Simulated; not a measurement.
# YVO4 (zircon): the cost of one run

Computed with an electronic-structure code (DFT PBE, scalar-relativistic, plane waves, PAW, unless a step's input says otherwise).

### Step 1. The starting structure

It takes space group I4_1/amd (No. 141, tetragonal). The conventional cell has a = 7.118 Å, b = 7.118 Å, c = 6.289 Å, α = 90.00°, β = 90.00°, γ = 90.00°. Around Y (site symmetry -4m2) lie 8 O at 2.35 to 2.47 Å. V (site symmetry -4m2) has 4 O at 1.63 Å as nearest neighbours. 

Coordinates:

```cif
data_structure
_symmetry_space_group_name_H-M 'I4_1/amd:1'
_symmetry_Int_Tables_number 141
_cell_length_a 7.1180
_cell_length_b 7.1180
_cell_length_c 6.2890
_cell_angle_alpha 90.000
_cell_angle_beta 90.000
_cell_angle_gamma 90.000
_cell_volume 318.64
loop_
_atom_site_label
_atom_site_type_symbol
_atom_site_symmetry_multiplicity
_atom_site_Wyckoff_symbol
_atom_site_fract_x
_atom_site_fract_y
_atom_site_fract_z
_atom_site_occupancy
Y1 Y 4 a 0.00000 0.50000 0.25000 1
V1 V 4 b 0.00000 0.00000 0.50000 1
O1 O 16 h 0.00000 0.17830 0.33690 1
```

### Step 2. Cell and atoms relaxed at 0 GPa

input.yaml reads:

```yaml
crystal:
  lattice:
    - [-3.559, 3.559, 3.1445]
    - [3.559, -3.559, 3.1445]
    - [3.559, 3.559, -3.1445]
  atoms:
    - { symbol: "Y", position: [0.875, 0.125, 0.75] }
    - { symbol: "Y", position: [0.125, 0.875, 0.25] }
    - { symbol: V, position: [0.625, 0.375, 0.25] }
    - { symbol: V, position: [0.375, 0.625, 0.75] }
    - { symbol: O, position: [0.6402, 0.2119, 0.4283] }
    - { symbol: O, position: [0.3598, 0.7881, 0.5717] }
    - { symbol: O, position: [0.2119, 0.2836, 0.5717] }
    - { symbol: O, position: [0.7881, 0.7164, 0.4283] }
    - { symbol: O, position: [0.2836, 0.2119, 0.0717] }
    - { symbol: O, position: [0.7164, 0.7881, 0.9283] }
    - { symbol: O, position: [0.2119, 0.6402, 0.9283] }
    - { symbol: O, position: [0.7881, 0.3598, 0.0717] }
scf:
  occupations: { method: fixed }
output:
  forces: true
  stress: true
  eigenvalues: true
  write_density: true
  write_potential: true
  elf: true
  volumetric_format: npy
hamiltonian:
  xc: pbe
basis:
  ecutwfc: 520
kpoints:
  mp_grid: { grid: [4, 4, 4] }
relax:
  f_tol: 0.002
  max_steps: 60
  cell: { stress_tol: 0.02, p_target: 0 }
```

Run with:

```bash
$ dft run input.yaml --threads 4 --pin off --max-ram 10240MiB --backend cpu --events-out ev --progress --plain --runs-dir out
```

Q: Estimate wall time and peak memory on 4 threads of Arm Neoverse V1, shared host.

About 23 s, with a peak of 0.73 GiB.
